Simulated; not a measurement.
# As2Pb: a trial structure relaxed, part 2 of 2

Where does As2Pb go from the start given, ThAs2 type (P4/nmm, No. 129)?

DFT PBE, scalar-relativistic, plane waves, PAW. Earlier steps stand in the parts before.

## (4) Full relaxation

File input.yaml:

```yaml
crystal:
  lattice:
    - [4.0878926982, 0.0, 0.0]
    - [0.0, 4.0878926982, 0.0]
    - [0.0, 0.0, 8.8645677731]
  atoms:
    - { symbol: As, position: [0.0, 0.0, 0.0] }
    - { symbol: As, position: [0.5, 0.5, 0.0] }
    - { symbol: As, position: [0.5, 0.0, 0.6341894154] }
    - { symbol: As, position: [0.0, 0.5, 0.3658105846] }
    - { symbol: Pb, position: [0.5, 0.0, 0.2969739542] }
    - { symbol: Pb, position: [0.0, 0.5, 0.7030260458] }
basis:
  ecutwfc: 420
kpoints:
  mp_grid: { grid: [10, 10, 4] }
hamiltonian:
  xc: pbe
scf:
  occupations: { method: gaussian, width: 0.1 }
output:
  forces: true
  stress: true
  eigenvalues: true
relax:
  adjacent_minimum: "off"
  f_tol: 0.01
  max_steps: 80
  cell: { stress_tol: 0.05 }
```

Started as:

```bash
dft run input.yaml --threads 1 --pin off --max-ram 2560MiB --backend cpu --events-out ev --progress --plain --runs-dir out
```

Log:

```text
Warning: RAYON_NUM_THREADS=1 ignored (pool sized by the plan → 1); use --threads N
Engine: dft, x86_64-unknown-linux-gnu
Pseudopotentials: kind: paw
Pseudopotential: As, paw, valence charge 15, recommended cutoff 420 eV (normal), As.paw
Pseudopotential: Pb, paw, valence charge 14, recommended cutoff 420 eV (normal), Pb.paw
Functional definition: PBE
  parameter kappa = 0.804
  parameter beta = 0.06672455060314922
  exchange = pbe_x(kappa = kappa, mu = beta*pi^2/3)
  correlation = pbe_c(beta = beta)
Crystal: 6 atoms, lattice volume = 148.135 Å³
Basis set: ecut = 420 eV, 2909 PW (Γ), exchange–correlation on 60×60×120 points (8 copies of the dense FFT grid, shifted against one another)
Bands: 53, of which v1, the nominal top of the filled ones, is band 44 counted from 1 (43 counted from 0)
Symmetry: 16 space group operations
Space group: P4/nmm (ITA 129), of the structure as read, at distance tolerance 5.3e-5 Å
k-points: 63 of 400
Non-local potential: As, projectors of the file, l = 0: 2, l = 1: 2, l = 2: 3, l = 3: 1
Non-local potential: Pb, projectors of the file, l = 0: 2, l = 1: 2, l = 2: 2, l = 3: 2
PAW form: soft (Blöchl's): semilocal exchange-correlation on the pseudo side does not see the compensation charge
PAW one-centre angular grid: As, 590 points (default); XC on 64 Gauss nodes
PAW one-centre angular grid: Pb, 590 points (default); XC on 64 Gauss nodes
Initial density: superposition of atomic densities (neutral atoms: chi_scale 0, normalization atom), corrected by the library's trained network
Initial wavefunctions: pseudopotential atomic-orbital guess
Functional: x = pbe(κ = 0.804, μ = 0.2195149727645171), c = pbe(β = 0.06672455060314922)
SCF iter   1: F=—  HF=-43235.162623 eV  |F-HF|=—  |Δ(HF+E_count)|=         —  Δρ=1.92e-3  dr2=2.62e-2  ethr=1.77e-3  ⟨swp⟩=7.1  Hψ=12409  notcnv=0  defer=14
preconditioner: auto → Kerker (q_TF=auto, 2.501 Å⁻¹)  [metal: Δε(μ)=0.010 eV  Ē_g=12.990 eV  σ=0.100 eV  W_gap=0.06  n_scr=38 (ndim 8)  ℏωp=21.1 eV  f_vac=0.000  D(μ)=5.72/eV (n_scr^D=54)]
SCF iter   2: F=—  HF=-43235.158461 eV  |F-HF|=—  |Δ(HF+E_count)|=   4.16e-3  Δρ=1.11e-3  dr2=1.27e-2  ethr=2.97e-5  ⟨swp⟩=1.1  Hψ=3886  notcnv=0  defer=17
SCF iter   3: F=—  HF=-43235.157888 eV  |F-HF|=—  |Δ(HF+E_count)|=   5.73e-4  Δρ=4.76e-4  dr2=1.04e-3  ethr=1.45e-5  ⟨swp⟩=3.0  Hψ=6089  notcnv=0  defer=17
SCF iter   4: F=—  HF=-43235.157437 eV  |F-HF|=—  |Δ(HF+E_count)|=   4.50e-4  Δρ=2.72e-4  dr2=2.52e-4  ethr=1.18e-6  ⟨swp⟩=2.0  Hψ=5884  notcnv=0  defer=17
SCF iter   5: F=—  HF=-43235.157396 eV  |F-HF|=—  |Δ(HF+E_count)|=   4.16e-5  Δρ=1.18e-4  dr2=3.74e-5  ethr=2.86e-7  ⟨swp⟩=2.0  Hψ=4654  notcnv=0  defer=17
SCF iter   6: F=—  HF=-43235.157424 eV  |F-HF|=—  |Δ(HF+E_count)|=   2.81e-5  Δρ=7.10e-5  dr2=7.63e-6  ethr=4.25e-8  ⟨swp⟩=2.3  Hψ=4190  notcnv=0  defer=17
SCF iter   7: F=—  HF=-43235.157423 eV  |F-HF|=—  |Δ(HF+E_count)|=   1.25e-6  Δρ=1.24e-5  dr2=3.46e-7  ethr=8.67e-9  ⟨swp⟩=2.0  Hψ=5360  notcnv=0  defer=17
SCF iter   8: F=—  HF=-43235.157423 eV  |F-HF|=—  |Δ(HF+E_count)|=   7.75e-8  Δρ=6.23e-6  dr2=1.08e-7  ethr=1.14e-10  ⟨swp⟩=9.6  Hψ=14909  notcnv=0
SCF iter   9: F=-43235.157423 eV  HF=-43235.157423 eV  |F-HF|=1.31e-10  |Δ(HF+E_count)|=   2.58e-8  Δρ=3.06e-6  dr2=1.50e-8  ethr=1.14e-10  ⟨swp⟩=4.1  Hψ=11314  notcnv=0
SCF 1 converged in 9 iterations: F = -43235.157423 eV  dr2 = 1.50e-8
relax step   1: F+E_penalty+E_count = -43235.15742267 eV  Δ(F+E_penalty+E_count) = +0.000e0 eV  max|allowed force component| = 1.496e-1 eV/Å  Δτ_max = 0.0000 Å  P = +0.084 GPa  Ω = 148.135 Å³  (9 SCF iters, dr2 threshold 1.00e-7 eV, accepted)
Crystal: 6 atoms, lattice volume = 150.204 Å³
Basis set: ecut = 420 eV, 2951 PW (Γ), exchange–correlation on 60×60×120 points (8 copies of the dense FFT grid, shifted against one another)
Initial density: handed on by an earlier stage of this run
Initial wavefunctions: those handed on with the density
iter 1 solved again at ethr=1.69e-5 eV; its pass at ethr=3.10e-3 eV (dr2=1.49e-2 eV) is discarded
SCF iter   1: F=—  HF=-43235.429503 eV  |F-HF|=—  |Δ(HF+E_count)|=         —  Δρ=2.41e-3  dr2=1.44e-2  ethr=1.69e-5  ⟨swp⟩=2.0  Hψ=18901  notcnv=0
preconditioner: auto → Kerker (q_TF=auto, 2.496 Å⁻¹)  [metal: Δε(μ)=0.005 eV  Ē_g=13.009 eV  σ=0.100 eV  W_gap=0.03  n_scr=38 (ndim 8)  ℏωp=21.0 eV  f_vac=0.000  D(μ)=4.84/eV (n_scr^D=38)]
SCF iter   2: F=—  HF=-43235.428318 eV  |F-HF|=—  |Δ(HF+E_count)|=   1.18e-3  Δρ=1.57e-3  dr2=7.46e-3  ethr=1.64e-5  ⟨swp⟩=1.0  Hψ=3339  notcnv=0
SCF iter   3: F=—  HF=-43235.427310 eV  |F-HF|=—  |Δ(HF+E_count)|=   1.01e-3  Δρ=3.41e-4  dr2=5.47e-4  ethr=8.48e-6  ⟨swp⟩=2.0  Hψ=4001  notcnv=0
SCF iter   4: F=—  HF=-43235.427275 eV  |F-HF|=—  |Δ(HF+E_count)|=   3.51e-5  Δρ=1.21e-4  dr2=1.24e-4  ethr=6.22e-7  ⟨swp⟩=2.0  Hψ=6127  notcnv=0
SCF iter   5: F=—  HF=-43235.427227 eV  |F-HF|=—  |Δ(HF+E_count)|=   4.79e-5  Δρ=6.30e-5  dr2=2.05e-5  ethr=1.40e-7  ⟨swp⟩=2.0  Hψ=5853  notcnv=0
SCF iter   6: F=—  HF=-43235.427228 eV  |F-HF|=—  |Δ(HF+E_count)|=   1.29e-6  Δρ=2.50e-5  dr2=2.06e-6  ethr=2.33e-8  ⟨swp⟩=2.0  Hψ=3844  notcnv=0
SCF iter   7: F=-43235.427229 eV  HF=-43235.427229 eV  |F-HF|=1.79e-8  |Δ(HF+E_count)|=   4.34e-7  Δρ=6.17e-6  dr2=1.26e-7  ethr=6.82e-10  ⟨swp⟩=7.1  Hψ=13762  notcnv=0
SCF 2 converged in 7 iterations: F = -43235.427229 eV  dr2 = 1.26e-7
relax step   2: F+E_penalty+E_count = -43235.42722872 eV  Δ(F+E_penalty+E_count) = -2.698e-1 eV  max|allowed force component| = 3.111e-1 eV/Å  Δτ_max = 0.1248 Å  P = -0.238 GPa  Ω = 150.204 Å³  energy of the carried Pulay correction = -2.815e-4 eV  (7 SCF iters, dr2 threshold 6.00e-7 eV, accepted)
Crystal: 6 atoms, lattice volume = 150.053 Å³
Basis set: ecut = 420 eV, 2969 PW (Γ), exchange–correlation on 60×60×120 points (8 copies of the dense FFT grid, shifted against one another)
iter 1 solved again at ethr=4.19e-5 eV; its pass at ethr=3.10e-3 eV (dr2=3.69e-2 eV) is discarded
SCF iter   1: F=—  HF=-43235.740627 eV  |F-HF|=—  |Δ(HF+E_count)|=         —  Δρ=3.35e-3  dr2=3.69e-2  ethr=4.19e-5  ⟨swp⟩=2.0  Hψ=18851  notcnv=0
preconditioner: auto → Kerker (q_TF=auto, 2.496 Å⁻¹)  [metal: Δε(μ)=0.003 eV  Ē_g=13.044 eV  σ=0.100 eV  W_gap=0.02  n_scr=38 (ndim 8)  ℏωp=21.0 eV  f_vac=0.003  D(μ)=4.44/eV (n_scr^D=30)]
SCF iter   2: F=—  HF=-43235.737082 eV  |F-HF|=—  |Δ(HF+E_count)|=   3.54e-3  Δρ=2.27e-3  dr2=1.95e-2  ethr=4.19e-5  ⟨swp⟩=1.0  Hψ=3339  notcnv=0
SCF iter   3: F=—  HF=-43235.733309 eV  |F-HF|=—  |Δ(HF+E_count)|=   3.77e-3  Δρ=5.26e-4  dr2=1.17e-3  ethr=2.21e-5  ⟨swp⟩=2.0  Hψ=3989  notcnv=0
SCF iter   4: F=—  HF=-43235.733202 eV  |F-HF|=—  |Δ(HF+E_count)|=   1.06e-4  Δρ=3.17e-4  dr2=5.29e-4  ethr=1.33e-6  ⟨swp⟩=2.0  Hψ=6130  notcnv=0
SCF iter   5: F=—  HF=-43235.733195 eV  |F-HF|=—  |Δ(HF+E_count)|=   7.08e-6  Δρ=1.13e-4  dr2=9.41e-5  ethr=6.01e-7  ⟨swp⟩=2.0  Hψ=4824  notcnv=0
SCF iter   6: F=—  HF=-43235.733194 eV  |F-HF|=—  |Δ(HF+E_count)|=   1.22e-6  Δρ=4.49e-5  dr2=1.13e-5  ethr=1.07e-7  ⟨swp⟩=2.0  Hψ=3943  notcnv=0
SCF iter   7: F=—  HF=-43235.733196 eV  |F-HF|=—  |Δ(HF+E_count)|=   2.10e-6  Δρ=1.73e-5  dr2=8.17e-7  ethr=1.28e-8  ⟨swp⟩=2.0  Hψ=5477  notcnv=0
SCF iter   8: F=-43235.733195 eV  HF=-43235.733195 eV  |F-HF|=1.50e-8  |Δ(HF+E_count)|=   1.10e-6  Δρ=9.54e-6  dr2=2.55e-7  ethr=6.82e-10  ⟨swp⟩=7.4  Hψ=16526  notcnv=0
SCF 3 converged in 8 iterations: F = -43235.733195 eV  dr2 = 2.55e-7
relax step   3: F+E_penalty+E_count = -43235.73319517 eV  Δ(F+E_penalty+E_count) = -3.060e-1 eV  max|allowed force component| = 3.286e-1 eV/Å  Δτ_max = 0.1531 Å  P = +0.067 GPa  Ω = 150.053 Å³  energy of the carried Pulay correction = -2.611e-4 eV  (8 SCF iters, dr2 threshold 6.00e-7 eV, accepted)
[... from here on, the SCF cycles and remarks between the steps are left out ...]
relax step   4: F+E_penalty+E_count = -43236.11427357 eV  Δ(F+E_penalty+E_count) = -3.811e-1 eV  max|allowed force component| = 6.257e-1 eV/Å  Δτ_max = 0.1961 Å  P = -0.749 GPa  Ω = 150.223 Å³  energy of the carried Pulay correction = -2.840e-4 eV  (9 SCF iters, dr2 threshold 6.00e-7 eV, accepted)
relax step   5: F+E_penalty+E_count = -43236.43136822 eV  Δ(F+E_penalty+E_count) = -3.171e-1 eV  max|allowed force component| = 6.044e-1 eV/Å  Δτ_max = 0.1946 Å  P = +0.043 GPa  Ω = 149.293 Å³  energy of the carried Pulay correction = -1.580e-4 eV  (6 SCF iters, dr2 threshold 6.00e-7 eV, accepted)
relax step   6: F+E_penalty+E_count = -43236.50605355 eV  Δ(F+E_penalty+E_count) = -7.469e-2 eV  max|allowed force component| = 3.928e-1 eV/Å  Δτ_max = 0.1949 Å  P = +1.038 GPa  Ω = 149.865 Å³  energy of the carried Pulay correction = -2.357e-4 eV  (6 SCF iters, dr2 threshold 6.00e-7 eV, accepted)
relax step   7: F+E_penalty+E_count = -43236.53110150 eV  Δ(F+E_penalty+E_count) = -2.505e-2 eV  max|allowed force component| = 1.303e-1 eV/Å  Δτ_max = 0.0787 Å  P = -0.115 GPa  Ω = 151.429 Å³  energy of the carried Pulay correction = -4.463e-4 eV  (6 SCF iters, dr2 threshold 6.00e-7 eV, accepted)
relax step   8: F+E_penalty+E_count = -43236.53756872 eV  Δ(F+E_penalty+E_count) = -6.467e-3 eV  max|allowed force component| = 2.124e-2 eV/Å  Δτ_max = 0.0325 Å  P = +0.152 GPa  Ω = 150.934 Å³  energy of the carried Pulay correction = -3.799e-4 eV  (5 SCF iters, dr2 threshold 6.00e-7 eV, accepted)
relax step   9: F+E_penalty+E_count = -43236.53768640 eV  Δ(F+E_penalty+E_count) = -1.177e-4 eV  max|allowed force component| = 2.619e-4 eV/Å  Δτ_max = 0.0003 Å  P = -0.068 GPa  Ω = 151.424 Å³  energy of the carried Pulay correction = -4.456e-4 eV  (4 SCF iters, dr2 threshold 1.91e-7 eV, accepted)
relax step  10: F+E_penalty+E_count = -43236.53779634 eV  Δ(F+E_penalty+E_count) = -1.099e-4 eV  max|allowed force component| = 4.375e-4 eV/Å  Δτ_max = 0.0013 Å  P = +0.008 GPa  Ω = 151.239 Å³  energy of the carried Pulay correction = -4.208e-4 eV  (4 SCF iters, dr2 threshold 5.63e-8 eV, accepted)
relax step  11: F+E_penalty+E_count = -43236.55615999 eV  Δ(F+E_penalty+E_count) = -1.836e-2 eV  max|allowed force component| = 5.108e-3 eV/Å  Δτ_max = 0.0000 Å  P = +0.231 GPa  Ω = 151.239 Å³  stress off target by 6.22e-1 GPa  SCF on the basis re-selected at this cell (its energy is not comparable with the rows above)  (6 SCF iters)
relax step  12: F+E_penalty+E_count = -43236.55780505 eV  Δ(F+E_penalty+E_count) = -1.645e-3 eV  max|allowed force component| = 1.355e-3 eV/Å  Δτ_max = 0.0045 Å  P = +0.032 GPa  Ω = 151.777 Å³  energy of the carried Pulay correction = -7.416e-5 eV  (4 SCF iters, dr2 threshold 6.00e-7 eV, accepted)
relax step  13: F+E_penalty+E_count = -43236.55785638 eV  Δ(F+E_penalty+E_count) = -5.133e-5 eV  max|allowed force component| = 3.181e-4 eV/Å  Δτ_max = 0.0009 Å  P = +0.003 GPa  Ω = 151.857 Å³  energy of the carried Pulay correction = -8.508e-5 eV  (4 SCF iters, dr2 threshold 3.00e-8 eV, accepted)
iter 1 solved again at ethr=1.07e-7 eV; its pass at ethr=3.10e-3 eV (dr2=9.39e-5 eV) is discarded
SCF iter   1: F=—  HF=-43236.557927 eV  |F-HF|=—  |Δ(HF+E_count)|=         —  Δρ=1.29e-5  dr2=1.67e-8  ethr=1.07e-7  ⟨swp⟩=3.1  Hψ=20872  notcnv=0
eigensolver tolerance schedule: the retry pair's looser diagonalisation over-reported the residual by 5626.23 of it (diagonalisation noise at 0.24 of the residual, at the tolerance the schedule requests for it); recorded, not acted on — ethr = c·dr2/N_el stays at c = 1.0e-1
preconditioner: auto → LDOS  [metal: Δε(μ)=0.033 eV  Ē_g=13.080 eV  σ=0.100 eV  W_gap=0.18  n_scr=48 (ndim 8)  ℏωp=20.9 eV  f_vac=0.016  D(μ)=2.61/eV (n_scr^D=16)  β→1.0]
SCF iter   2: F=—  HF=-43236.557944 eV  |F-HF|=—  |Δ(HF+E_count)|=   1.67e-5  Δρ=1.69e-6  dr2=4.10e-9  ethr=1.90e-11  ⟨swp⟩=3.2  Hψ=8065  notcnv=0
SCF iter   3: F=—  HF=-43236.557944 eV  |F-HF|=—  |Δ(HF+E_count)|=   1.46e-8  Δρ=8.19e-7  dr2=3.46e-10  ethr=4.66e-12  ⟨swp⟩=2.0  Hψ=6126  notcnv=0
SCF iter   4: F=-43236.557944 eV  HF=-43236.557944 eV  |F-HF|=1.02e-10  |Δ(HF+E_count)|=   7.16e-9  Δρ=1.56e-7  dr2=3.12e-11  ethr=1.00e-12  ⟨swp⟩=6.5  Hψ=13915  notcnv=0
SCF 14 converged in 4 iterations: F = -43236.557944 eV  dr2 = 3.12e-11
relax step  14: F+E_penalty+E_count = -43236.55794372 eV  Δ(F+E_penalty+E_count) = -8.734e-5 eV  max|allowed force component| = 3.249e-4 eV/Å  Δτ_max = 0.0000 Å  P = +0.003 GPa  Ω = 151.857 Å³  stress off target by 4.30e-3 GPa  SCF on the basis re-selected at this cell (its energy is not comparable with the rows above)  (4 SCF iters)
basis re-selected at this cell: Δ(F+E_penalty+E_count) = -8.734e-5 eV, ΔP = +0.000 GPa vs the last step (what re-selecting the basis moved, of the pressure what is left beyond the Pulay correction that the steps carried, after the strain that the cell walked since its last selection, with what the two solves' SCF thresholds leave and, on support functions, any second-order correction that the steps lacked; it is no measure of the basis error at this ecutwfc). This SCF's stress stands 4.30e-3 GPa from its target on what of the cell is left free (relax.cell.stress_tol is 5.00e-2 GPa) and its largest allowed force component is 3.25e-4 eV/Å (relax.f_tol is 1.00e-2 eV/Å): within both
SCF converged after 4 iterations
Free energy (F): -43236.557944 eV
Harris-Foulkes:  -43236.557944 eV  (|F-HF|=1.02e-10)
Internal energy: -43236.544909 eV  (E = F + TS)
E sigma→0 (E₀):  -43236.551426 eV
Entropy (-TS):   -0.013035 eV (-2.172 meV/atom)
Fermi energy:    10.265655 eV
--- Per-component energies (eV) ---
  E_band       = -1039.428912
  E_kinetic    = 983.029463
  E_local      = -9391.162455  (includes V_loc(G=0)·N_el)
  E_nonlocal   = -1984.179553
  E_hartree    = 4832.908071
  E_xc         = -757.865082
  E_vxc        = -580.772093  (∫ρ·V_xc dr)
  E_paw        = -28146.316521  (= ΣΔE_a)
  E_vpaw       = 267.839137  (= ΣTr[D̂ρ^β])
  E_aug_tail   = 0.000127  (compensation charges beyond the density's cutoff)
  E_ewald      = -8772.958960
  E_smearing   = -0.013035  (= −TS)
  E_closure    = 0.000000  (closes the sum)
  Σ components = -43236.557944   (vs F -43236.557944, Δ=0.00e0)
--- Forces (eV/Å), atoms counted from 1 ---
  atom   1  As     0.00000000    -0.00000000    -0.00000000
  atom   2  As    -0.00000000     0.00000000     0.00000000
  atom   3  As    -0.00000000    -0.00000000    -0.00025500
  atom   4  As     0.00000000     0.00000000     0.00025500
  atom   5  Pb     0.00000000    -0.00000000     0.00032494
  atom   6  Pb    -0.00000000     0.00000000    -0.00032494
  max |Σ_I F_I| component: 5.42e-20 eV/Å
--- Stress (GPa, compression-positive) ---
        0.002627      -0.000000       0.000000
       -0.000000       0.002627      -0.000000
        0.000000      -0.000000       0.004299
  P = ⅓ Tr σ = 0.0032 GPa (0.032 kbar)
--- Band table (eV; the first three rows and the last of 63) ---
  k-point 0: bands = ["-25.7914", "-25.7458", "-25.6826", "-25.6795", "-25.6782", "-25.6782", "-25.6664", "-25.6497", "-25.6497", "-25.6492", "-25.6400", "-25.6239", "-25.6179", "-25.5975", "-25.5853", "-25.5853", "-25.5806", "-25.5806", "-25.5717", "-25.5655", "-7.0408", "-7.0401", "-7.0100", "-6.9890", "-6.9225", "-6.9225", "-6.9195", "-6.9195", "-6.9052", "-6.9052", "-3.7116", "-3.1031", "0.1266", "2.0570", "2.6428", "3.4955", "5.5758", "6.8296", "6.8296", "7.6659", "7.6659", "9.7672", "10.1098", "11.6483", "11.7195", "12.1060", "12.1060", "13.3883", "13.9620", "14.1140", "14.1140", "14.6220", "14.6220"]
  k-point 1: bands = ["-25.7914", "-25.7458", "-25.6826", "-25.6795", "-25.6782", "-25.6782", "-25.6664", "-25.6497", "-25.6497", "-25.6493", "-25.6400", "-25.6239", "-25.6179", "-25.5975", "-25.5853", "-25.5853", "-25.5806", "-25.5806", "-25.5717", "-25.5655", "-7.0408", "-7.0402", "-7.0069", "-6.9921", "-6.9221", "-6.9221", "-6.9200", "-6.9200", "-6.9052", "-6.9052", "-3.6988", "-3.1310", "0.3107", "1.6121", "2.8146", "3.4955", "6.0216", "6.8380", "6.8380", "7.6495", "7.6495", "8.7821", "10.1305", "11.6471", "12.2402", "12.2402", "12.4934", "13.6829", "13.6829", "13.7043", "13.9755", "14.9291", "14.9291"]
  k-point 2: bands = ["-25.7914", "-25.7458", "-25.6826", "-25.6795", "-25.6782", "-25.6782", "-25.6664", "-25.6497", "-25.6497", "-25.6492", "-25.6400", "-25.6239", "-25.6179", "-25.5975", "-25.5853", "-25.5853", "-25.5806", "-25.5806", "-25.5717", "-25.5655", "-7.0407", "-7.0402", "-7.0000", "-6.9990", "-6.9211", "-6.9211", "-6.9209", "-6.9209", "-6.9052", "-6.9052", "-3.6849", "-3.1596", "0.6480", "1.1122", "2.8964", "3.4955", "6.7879", "6.8467", "6.8467", "7.6330", "7.6330", "7.7293", "10.1309", "11.6460", "12.4314", "12.4314", "12.8701", "13.3262", "13.3262", "13.9892", "14.5025", "15.1108", "15.1108"]
  k-point 62: bands = ["-25.7383", "-25.7383", "-25.7105", "-25.7105", "-25.6819", "-25.6819", "-25.6471", "-25.6471", "-25.6358", "-25.6358", "-25.6301", "-25.6301", "-25.6298", "-25.6298", "-25.5861", "-25.5861", "-25.5808", "-25.5808", "-25.5651", "-25.5651", "-6.9876", "-6.9876", "-6.9667", "-6.9667", "-6.9637", "-6.9637", "-6.9312", "-6.9312", "-6.8580", "-6.8580", "-0.1305", "-0.1305", "0.0367", "0.0367", "2.5102", "2.5102", "4.6381", "4.6381", "4.7997", "4.7997", "7.8584", "7.8584", "8.6533", "8.6533", "8.7580", "8.7580", "12.1967", "12.1967", "13.0612", "13.0612", "13.9249", "13.9249", "14.8435"]
--- Relaxed structure (12 steps of the walk, 12 accepted, 2 SCFs on fresh bases) ---
  F+E_penalty+E_count = -43236.55794372 eV   max|allowed force component| = 3.249e-4 eV/Å   (the final SCF, on the basis selected at the relaxed cell)
  cell:  # Å, volume = 151.8572 Å³
    - [3.8031440596158013, 1.469348782899984e-33, -4.891645707434918e-33]
    - [1.469348782899984e-33, 3.8031440596158013, 2.176124146826559e-33]
    - [-1.0466325611984823e-32, 4.7189105503472445e-33, 10.499048003955394]
  atoms:
    - { symbol: As, position: [5.953095534598792e-33, -4.0794482034737594e-36, 5.077030835880191e-19] }
    - { symbol: As, position: [0.5, 0.5, 5.077030835880189e-19] }
    - { symbol: As, position: [0.5, 1.5989596605044186e-34, 0.543209305747019] }
    - { symbol: As, position: [-2.7413702682872504e-33, 0.5, 0.45679069425298097] }
    - { symbol: Pb, position: [0.5, -1.849861061289495e-34, 0.25440849555402895] }
    - { symbol: Pb, position: [-2.8165532966690884e-33, 0.5, 0.745591504445971] }
```

Wall time 5.3 min (1 thread of Intel Xeon at 2.60GHz (Ice Lake), shared host); peak memory 0.71 GiB.

The steps of the relaxation:

| step | E - E(step 1) (eV/cell) | largest force component (eV/Å) | pressure (GPa) | volume (Å³) |
| --- | --- | --- | --- | --- |
| 1 | 0.0000 | 0.1496 | 0.08 | 148.13 |
| 2 | -0.2698 | 0.3111 | -0.24 | 150.20 |
| 3 | -0.5758 | 0.3286 | 0.07 | 150.05 |
| 4 | -0.9569 | 0.6257 | -0.75 | 150.22 |
| 5 | -1.2739 | 0.6044 | 0.04 | 149.29 |
| 6 | -1.3486 | 0.3928 | 1.04 | 149.87 |
| 7 | -1.3737 | 0.1303 | -0.11 | 151.43 |
| 8 | -1.3801 | 0.0212 | 0.15 | 150.93 |
| 9 | -1.3803 | 0.0003 | -0.07 | 151.42 |
| 10 | -1.3804 | 0.0004 | 0.01 | 151.24 |
| 11 | -1.3987 | 0.0051 | 0.23 | 151.24 |
| 12 | -1.4004 | 0.0014 | 0.03 | 151.78 |
| 13 | -1.4004 | 0.0003 | 0.00 | 151.86 |
| 14 | -1.4005 | 0.0003 | 0.00 | 151.86 |

Step 1 is the start. Steps 11, 14 each repeat the geometry before them on a plane-wave basis chosen anew, so the energy can jump there without any move.

|  | before | after | change |
| --- | --- | --- | --- |
| a (Å) | 4.088 | 3.803 | -7.0 % |
| b (Å) | 4.088 | 3.803 | -7.0 % |
| c (Å) | 8.865 | 10.499 | +18.4 % |
| volume (Å³/atom) | 24.69 | 25.31 | +2.5 % |
| shortest distance (Å) | 2.891 | 2.689 | -7.0 % |
| space group (0.01 Å) | P4/nmm | P4/nmm | same |

Forces and stress were held to the start's 16 operations: a distortion of lower symmetry was not tested.

## (5) Results

The summary covers parts 1 to 2. Changes of volume or cell count from the first structure of part 1.

Formation energies count from the elements, computed with the same settings in runs not shown here.

```
                          quantity                                                                       value
                              cell  a = 3.803 Å, b = 3.803 Å, c = 10.499 Å, α = 90.00°, β = 90.00°, γ = 90.00°
                       space group                                                            P4/nmm (No. 129)
                            volume                                                               25.31 Å³/atom
                   gap on the mesh                                                                none (metal)
formation energy from the elements                                                              +0.136 eV/atom
```

What this shows: The space group stayed P4/nmm, and from the first guess the volume went from 23.88 to 25.31 Å³/atom. The formation energy of +0.14 eV/atom is positive, so the elements lie lower than this structure; another structure of the compound can lie lower. Spin-orbit coupling is left out for Pb.
